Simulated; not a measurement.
# PtTe: the cost of one run

Method: DFT LDA without U, plane waves, PAW, no spin–orbit coupling unless a run says so.

6 further runs of the same task are left out: 6 that didn't finish. Runs told in other sessions of the task aren't counted.

### Step 1. The structure to begin with

It takes space group P6_3mc (No. 186, hexagonal). Conventional cell: a = 4.585 Å, b = 4.585 Å, c = 7.509 Å, α = 90.00°, β = 90.00°, γ = 120.00°. Pt (site symmetry 3m) has 4 Te at 2.81 Å in its first shell of neighbours. Te (site symmetry 3m) has 4 Pt at 2.81 Å in its first shell of neighbours.

Coordinates:

```
Pt Te
1.0
     4.58471    0.00000    0.00000
    -2.29236    3.97048    7.50870
     0.00000    0.00000   15.01739
Pt Te
4 4
Cartesian
  2.2924 1.3235 15.0174
  0.0000 2.6470 18.7717
  2.2924 1.3235 7.5087
  0.0000 2.6470 11.2630
  2.2924 1.3235 4.6944
  0.0000 2.6470 15.9575
  2.2924 1.3235 12.2031
  0.0000 2.6470 8.4488
```

### Step 2. Ferromagnetic start, free, symmetry kept, no search

input.yaml

```yaml
crystal:
  lattice:
    - [4.58471012, 0.0, 0.0]
    - [-2.29235506, 3.97047543, 7.50869664]
    - [0.0, 0.0, 15.01739328]
  atoms:
    - { symbol: Pt, position: [0.6666666667, 0.3333333333, 0.8333333333], spin: 2.0 }
    - { symbol: Pt, position: [0.3333333333, 0.6666666667, 0.9166666667], spin: 2.0 }
    - { symbol: Te, position: [0.6666666667, 0.3333333333, 0.1459333333] }
    - { symbol: Te, position: [0.3333333333, 0.6666666667, 0.7292666667] }
    - { symbol: Pt, position: [0.6666666667, 0.3333333333, 0.3333333333], spin: 2.0 }
    - { symbol: Pt, position: [0.3333333333, 0.6666666667, 0.4166666667], spin: 2.0 }
    - { symbol: Te, position: [0.6666666667, 0.3333333333, 0.6459333333] }
    - { symbol: Te, position: [0.3333333333, 0.6666666667, 0.2292666667] }
basis:
  ecutwfc: 420
  ecutrho_ratio: 4
kpoints:
  mp_grid: { grid: [5, 5, 5] }
hamiltonian:
  xc: lda
scf:
  occupations: { method: gaussian, width: 0.05 }
  lower_state_search: "off"
  max_iter: 150
output:
  forces: true
  stress: true
  eigenvalues: true
  populations: true
  hubbard:
    sites:
      - { site: 0, l: d }
      - { site: 1, l: d }
      - { site: 4, l: d }
      - { site: 5, l: d }
magnetization:
  spin_polarized: true
```

Started as:

```sh
dft run input.yaml --threads 4 --pin off --max-ram 6144MiB --backend cpu --events-out ev --progress --plain --runs-dir out
```

**Question.** How long does this run take on 4 threads of Arm Neoverse N1, shared host, and how much memory does it need?

About 1.8 min, with a peak of 1.3 GiB.
